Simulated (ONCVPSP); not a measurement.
**Chromium: generating and testing an ONCV potential**

Task: generate the file, and judge it by its errors in other configurations, its logarithmic derivatives, its ghosts and its cutoff.

Program: ONCVPSP 4.0.1.1 (patched build). Reference atom: PBE, scalar-relativistic, spherical and spin-unpolarised. All values are calculated.

### 1 The design

Typed settings, in words:

- element: chromium (Cr, Z = 24)
- type: optimised norm-conserving Vanderbilt (ONCV)
- frozen core: [Ar]
- valence charge: 6
- reference configuration: 3d5 4p1
- partial waves: s scattering state at 0.2 Ha: rc 4.30 bohr, ncon 4, nbas 7, qcut 1.3 1/bohr, 2 projectors, debl 2.5 Ha; 4p: rc 4.00 bohr, ncon 4, nbas 9, qcut 2.4 1/bohr, 2 projectors, debl 3.8 Ha; 3d: rc 1.30 bohr, ncon 4, nbas 9, qcut 12.5 1/bohr, 2 projectors, debl 3.5 Ha
- local potential: polynomial inside 0.80 bohr (lpopt 5, dvloc0 6 Ha)
- core correction: not asked for

An earlier all-electron run gives the scale for the radii.

All-electron outer shells of the reference configuration (PBE, scalar-relativistic, ld1.x):

| shell | level (eV) | outermost node (bohr) | outermost maximum (bohr) |
| --- | --- | --- | --- |
| 3p | -46.86 | 0.33 | 0.80 |
| 4s | -4.95 | 1.12 | 2.68 |
| 3d | -4.27 | – | 0.84 |
| 4p | -1.73 | 1.24 | 3.80 |

### 2 The generation run

The input, Cr.dat:

```
# ATOM AND REFERENCE CONFIGURATION
# atsym  z   nc   nv     iexc    psfile
  Cr 24.00    5    2        4      upf
#
#   n    l    f
    1    0    2.00
    2    0    2.00
    2    1    6.00
    3    0    2.00
    3    1    6.00
    3    2    5.00
    4    1    1.00
#
# PSEUDOPOTENTIAL AND OPTIMIZATION
# lmax
    2
#
#   l,   rc,      ep,       ncon, nbas, qcut
    0    4.30    0.20    4    7    1.30
    1    4.00    0.00    4    9    2.40
    2    1.30    0.00    4    9   12.50
#
# LOCAL POTENTIAL
# lloc, lpopt,  rc(5),   dvloc0
    4    5    0.80    6.00
#
# VANDERBILT-KLEINMAN-BYLANDER PROJECTORs
# l, nproj, debl
    0    2    2.50
    1    2    3.80
    2    2    3.50
#
# MODEL CORE CHARGE
# icmod, fcfact, rcfact
    0    0.00    0.00
#
# LOG DERIVATIVE ANALYSIS
# epsh1, epsh2, depsh
   -2.00    5.00    0.02
#
# OUTPUT GRID
# rlmax, drl
    6.00    0.01
#
# TEST CONFIGURATIONS
# ncnf
    4
# nvcnf
#   n    l    f
    3
    3    2    5.00
    4    1    0.00
    4    0    1.00
#
    2
    3    2    5.00
    4    1    0.00
#
    2
    3    2    4.00
    4    1    0.00
#
    3
    3    2    5.00
    4    1    0.00
    4    0    0.50
#
```

On the command line:

```
oncvpsp.x < Cr.dat > Cr.out
```

What the program wrote to Cr.out (without the consistency checks and plot data):

```text
ONCVPSP  (Optimized Norm-Conservinng Vanderbilt PSeudopotential)
scalar-relativistic version 4.0.1.1, modified

#   n    l    f        energy (Ha)
    1    0    2.00    -2.1617309E+02
    2    0    2.00    -2.4564028E+01
    2    1    6.00    -2.0652501E+01
    3    0    2.00    -2.7704285E+00
    3    1    6.00    -1.7219179E+00
    3    2    5.00    -1.5695857E-01
    4    1    1.00    -6.3464507E-02

Reference configufation results
  iterations    38
  all-electron total energy (Ha)   -1.05041323D+03

Begin loop to  construct optimized pseudo wave functions
and semi-local pseudopoentials for all angular momenta

WARNING wellstate: localized bound state found for n= 4 l= 0
WARNING this state with energy -0.18187070
WARNING will be used for the first projector

   Wellstate for l =  0  n =  8
     eigenvalue =   2.3181
     asymptotic potential =   2.8181
     half-point radius =  6.8067

Calculating optimized projector #   1

 for l=   0

    Fraction of norm inside rc  0.792957
    Optimizing pswf for qcut=   1.30 a_B^-1,  ecut=   0.85 Ha
    Residual kinetic energy error=  6.18D-04 Ha

    Energy error per electron        Cutoff
         Ha          eV             Ha
         0.01000     0.27211        0.26
         0.00100     0.02721        0.67
         0.00010     0.00272        4.99
         0.00001     0.00027        6.86

Calculating optimized projector #   2

 for l=   0

    Fraction of norm inside rc  0.260739
    Optimizing pswf for qcut=   1.30 a_B^-1,  ecut=   0.85 Ha
    Residual kinetic energy error=  6.11D-01 Ha

    Energy error per electron        Cutoff
         Ha          eV             Ha
         0.01000     0.27211        8.49
         0.00100     0.02721       10.18
         0.00010     0.00272       15.05
         0.00001     0.00027       24.70

   Wellstate for l =  1  n =  9
     eigenvalue =   3.7365
     asymptotic potential =   4.2365
     half-point radius =  6.5141

Calculating optimized projector #   1

 for l=   1

    Fraction of norm inside rc  0.388052
    Optimizing pswf for qcut=   2.40 a_B^-1,  ecut=   2.89 Ha
    Residual kinetic energy error=  3.74D-06 Ha

    Energy error per electron        Cutoff
         Ha          eV             Ha
         0.01000     0.27211        0.49
         0.00100     0.02721        0.83
         0.00010     0.00272        1.32
         0.00001     0.00027        2.31

Calculating optimized projector #   2

 for l=   1

    Fraction of norm inside rc  0.208018
    Optimizing pswf for qcut=   2.40 a_B^-1,  ecut=   2.89 Ha
    Residual kinetic energy error=  3.13D-01 Ha

    Energy error per electron        Cutoff
         Ha          eV             Ha
         0.01000     0.27211        9.54
         0.00100     0.02721       18.95
         0.00010     0.00272       21.87
         0.00001     0.00027       23.92

   Wellstate for l =  2  n =  5
     eigenvalue =   3.3430
     asymptotic potential =   3.8430
     half-point radius =  2.7374

Calculating optimized projector #   1

 for l=   2

    Fraction of norm inside rc  0.540561
    Optimizing pswf for qcut=  12.51 a_B^-1,  ecut=  78.30 Ha
    Residual kinetic energy error=  2.11D-06 Ha

    Energy error per electron        Cutoff
         Ha          eV             Ha
         0.01000     0.27211       45.31
         0.00100     0.02721       55.79
         0.00010     0.00272       63.90
         0.00001     0.00027       71.02

Calculating optimized projector #   2

 for l=   2

    Fraction of norm inside rc  0.095797
    Optimizing pswf for qcut=  12.51 a_B^-1,  ecut=  78.30 Ha
    Residual kinetic energy error=  4.49D-06 Ha

    Energy error per electron        Cutoff
         Ha          eV             Ha
         0.01000     0.27211       48.58
         0.00100     0.02721       60.08
         0.00010     0.00272       68.70
         0.00001     0.00027       75.90

Construct Vanderbilt / Kleinmman-Bylander projectors

B matrix Hermiticity error, ll=   0
   1   2   -4.9718E-05

  Orthonormal projector coefficients  6.9909E+00  6.3545E-01

B matrix Hermiticity error, ll=   1
   1   2    6.0271E-05

  Orthonormal projector coefficients  4.6982E+00  4.0063E-01

B matrix Hermiticity error, ll=   2
   1   2   -2.5996E-04

  Orthonormal projector coefficients -8.2956E+00 -1.7706E+00

Pseudoatom total energy   -9.566459

Diagnostic tests using Vanderbilt-Kleinman-Bylander pseudopotentials
  1 or more projectors used as specified by nproj input data

   l    rcore       rmatch      e in        delta e   norm test  slope test

   0   4.3075201   4.4383058  -0.1818707   0.0000000   0.9999780   0.9999795
run_diag: lschvkbbe ERROR   2   3   0  60  2.31812931E+00  2.59994224E+00
   0   4.3075201   4.4383058   2.3181293   0.2818129   3.6532834   0.7596347

   1   4.0091430   4.1308693  -0.0634645  -0.0000000   0.9999710   0.9999753
run_diag: lschvkbbe ERROR   2   4   1  60  3.73653550E+00  4.16018905E+00
   1   4.0091430   4.1308693   3.7365355   0.4236536   0.3840661   0.8342191

   2   1.3020605   1.3415939  -0.1569586   0.0000015   1.0000585   1.0000559
   2   1.3020605   1.3415939   3.3430414   0.0000791   1.0002267   1.0002267

 Testing for bound ghosts
   n   l    E NL Schr. Eq   E Basis Diag.   E Cutoff

       0                       -2.917808     10.16  WARNING - GHOST(-)
       0                       -0.181759     10.16  WARNING - GHOST(-)

       1                       -0.227703     24.49  WARNING - GHOST(-)
   2   1       -0.063465       -0.061970     24.49

   3   2       -0.156957       -0.138031    261.11

 Testing for highly-localized positive-energy ghosts
       l    <radius>/rc     E Basis Diag.   E Cutoff

       1        0.485820        3.520012     24.49  WARNING - GHOST(+)

Test configuration 0

   n   l     f        eae           eps        diff
   1   0  2.0000 -216.17309092
   2   0  2.0000  -24.56402754
   2   1  6.0000  -20.65250086
   3   0  2.0000   -2.77042845
   3   1  6.0000   -1.72191785
   3   2  5.0000   -0.15695857   -0.15695703    1.54D-06
   4   1  1.0000   -0.06346451   -0.06346453   -2.63D-08

    Total energies and differences
      AE_ref= -1.05041323D+03  AE_tst= -1.05041323D+03  dif=  0.00D+00
      PS_ref= -9.56645939D+00  PS_tst= -9.56645939D+00  dif=  0.00D+00
      PSP excitation error=  0.00D+00

Test configuration 1

   n   l     f        eae           eps        diff
   1   0  2.0000 -216.12151506
   2   0  2.0000  -24.51717551
   2   1  6.0000  -20.60530078
   3   0  2.0000   -2.71913842
   3   1  6.0000   -1.67000899
   3   2  5.0000   -0.10706025   -0.10254703    4.51D-03
   4   0  1.0000   -0.14726729   -0.14525023    2.02D-03

    Total energies and differences
      AE_ref= -1.05041323D+03  AE_tst= -1.05052795D+03  dif= -1.15D-01
      PS_ref= -9.56645939D+00  PS_tst= -9.68012293D+00  dif= -1.14D-01
      PSP excitation error= -1.06D-03

Test configuration 2

   n   l     f        eae           eps        diff
   1   0  2.0000 -216.38041077
   2   0  2.0000  -24.76630002
   2   1  6.0000  -20.85527375
   3   0  2.0000   -2.97610283
   3   1  6.0000   -1.92842173
   3   2  5.0000   -0.36288425   -0.36117633    1.71D-03

    Total energies and differences
      AE_ref= -1.05041323D+03  AE_tst= -1.05027432D+03  dif=  1.39D-01
      PS_ref= -9.56645939D+00  PS_tst= -9.42772358D+00  dif=  1.39D-01
      PSP excitation error=  1.76D-04

Test configuration 3

   n   l     f        eae           eps        diff
   1   0  2.0000 -216.90515256
   2   0  2.0000  -25.30647823
   2   1  6.0000  -21.39391800
   3   0  2.0000   -3.49658088
   3   1  6.0000   -2.44236908
   3   2  4.0000   -0.83993251   -0.84117124   -1.24D-03

    Total energies and differences
      AE_ref= -1.05041323D+03  AE_tst= -1.04968441D+03  dif=  7.29D-01
      PS_ref= -9.56645939D+00  PS_tst= -8.83909254D+00  dif=  7.27D-01
      PSP excitation error=  1.46D-03

Test configuration 4

   n   l     f        eae           eps        diff
   1   0  2.0000 -216.24305911
   2   0  2.0000  -24.63423294
   2   1  6.0000  -20.72275161
   3   0  2.0000   -2.83996851
   3   1  6.0000   -1.79160434
   3   2  5.0000   -0.22805146   -0.22547630    2.58D-03
   4   0  0.5000   -0.25222735   -0.25124438    9.83D-04

    Total energies and differences
      AE_ref= -1.05041323D+03  AE_tst= -1.05042845D+03  dif= -1.52D-02
      PS_ref= -9.56645939D+00  PS_tst= -9.58135688D+00  dif= -1.49D-02
      PSP excitation error= -3.24D-04
```

Run time: 7.3 s. Hardware: 1 thread of Neoverse-N1, shared host.

The projector energies used in the s channel were -0.182, 2.318 Ha; the program set a typed value aside.

All-electron and pseudo partial waves u(r) = r·R(r), from the program's wave files:

```
r (bohr)    4p AE   4p PS
   0.215   0.0777  0.0044
   0.430  -0.0818  0.0176
   0.645  -0.1634  0.0389
   0.860  -0.1425  0.0674
   1.075  -0.0696  0.1020
   1.290   0.0192  0.1410
   1.505   0.1062  0.1831
   1.720   0.1846  0.2267
   1.935   0.2519  0.2700
   2.150   0.3081  0.3114
   2.365   0.3538  0.3494
   2.580   0.3902  0.3828
   2.795   0.4183  0.4112
   3.010   0.4392  0.4341
   3.225   0.4538  0.4511
   3.440   0.4631  0.4621
   3.655   0.4677  0.4676
   3.870   0.4684  0.4684
   4.085   0.4657  0.4657
   4.300   0.4600  0.4601
   4.515   0.4520  0.4520
   4.730   0.4420  0.4420
   4.945   0.4303  0.4303
   5.160   0.4174  0.4174
   5.375   0.4034  0.4034
   5.590   0.3887  0.3887
```

### 3 The configuration tests of the same run

Energies count from the reference configuration 3d5 4p1; the error is all-electron less pseudo.

```csv
valence configuration,charge,ΔE all-electron (eV),error AE − PS (meV)
3d5 4s1 4p0,0,-3.122,-29
3d5 4p0,+1,3.780,+4.8
3d4 4p0,+2,19.832,+40
3d5 4s0.5 4p0,+0.5,-0.414,-8.8
```

### 4 Logarithmic derivatives

Taken from the files of the generation run. The phase is arctan(r·R′/R) of the radial function R, unwrapped, with energies in Ha. A pole is an energy at which the radial function vanishes at the test radius. The pseudo phase is shifted by a multiple of π to meet the all-electron one at the reference energy. Levels narrower than the energy grid can be missing from the poles. The last column is the largest difference on the grid between −0.5 and +0.5 Ha.

| channel | radius (bohr) | reference (Ha) | poles AE | poles PS | window around the reference with phases within 0.05 rad (Ha) | largest difference near zero (rad) |
| --- | --- | --- | --- | --- | --- | --- |
| s | 4.36 | -0.18 | -0.05, 1.16, 3.08 | -0.01, 1.54, 2.69, 4.42 | -0.2 to 0.0 | 1.044 |
| p | 4.06 | -0.06 | -1.72, 0.26, 1.74, 4.01 | -0.22, 0.38, 3.48, 4.08 | -0.1 to 0.2 | 3.095 |
| d | 1.32 | -0.16 | 1.24 | 1.24 | the whole range | 0.000 |

Phases (rad) along the scan:

```
E (Ha)     p AE     p PS    d AE    d PS
 -1.98    1.424    1.426   0.843   0.844
 -1.62   -1.737    1.407   0.667   0.667
 -1.26   -1.767    1.378   0.374   0.374
 -0.90   -1.819    1.326  -0.088  -0.088
 -0.54   -1.947    1.191  -0.615  -0.615
 -0.18   -2.931   -2.690  -1.001  -1.001
  0.18   -4.638   -4.591  -1.238  -1.238
  0.54   -4.962   -4.771  -1.388  -1.388
  0.90   -7.087   -4.885  -1.494  -1.494
  1.26   -7.711   -5.076  -1.576  -1.576
  1.62   -7.827   -5.951  -1.645  -1.645
  1.98   -7.905   -7.377  -1.710  -1.710
  2.34   -8.029   -7.641  -1.776  -1.775
  2.70   -9.275   -7.733  -1.848  -1.848
  3.06  -10.799   -7.784  -1.935  -1.935
  3.42  -10.920   -7.830  -2.048  -2.048
  3.78  -10.971  -10.971  -2.208  -2.208
  4.14  -11.009  -11.000  -2.451  -2.450
  4.50  -11.051  -11.029  -2.821  -2.819
  4.86  -11.125  -11.077  -3.289  -3.286
```

### 5 Convergence and ghost test

Read off the output, the cutoffs (Ha) at which the residual kinetic energy of the hardest occupied pseudo-wave falls to 1 and 0.1 mHa per electron: 56 Ha and 64 Ha.

The program's own ghost test: GHOST(-) flagged for s at -79.4 eV, p at -6.2 eV (a further GHOST(-) flag falls on a real empty level of the atom); GHOST(+) flagged for p at 95.8 eV.

Cutoff (Ha) at which the first wave of each channel reaches a given error (Ha per electron):

```
  error    s    p     d
1.0e-02  0.3  0.5  45.3
3.2e-03  0.4  0.7  50.5
1.0e-03  0.7  0.8  55.8
3.2e-04  2.2  1.0  60.1
1.0e-04  5.0  1.3  63.9
3.2e-05  6.1  1.7  67.7
1.0e-05  6.9  2.3  71.0
```

### 6 Results

```
                                                quantity                          value
  cutoffs for 1 and 0.1 mHa per electron, occupied waves                56 Ha and 64 Ha
                                            bound ghosts  s at -79.40 eV, p at -6.20 eV
                                          GHOST(+) flags                     p at 96 eV
                            largest test error (AE − PS)           +40 meV, for 3d4 4p0
largest phase difference near zero energy, channels read                      3.095 rad
                 projector energies reset by the program            s: -0.182, 2.318 Ha
```

A bound ghost (s, p) makes it unfit for use: electrons can fall into a state that the atom doesn't have. Close by lies the frozen 3s level (-75.4 eV). The worst unpolarised test, 3d4 4p0, is off by 40 meV on 19.8 eV; by total energies transferability rates as fair. By its cutoff, 56 Ha for the looser tolerance, it is hard. At the looser tolerance the 3d wave is the slowest; 4p needs 1 Ha. Near zero energy the largest phase difference among the channels read is 3.10 rad, in the p channel. A step near π is an extra or missing state, not a misfit of shape. The pseudo curves have a pole with no partner nearby in the atom's: p at -0.22 Ha. The program also flags highly localised states, GHOST(+) (p).
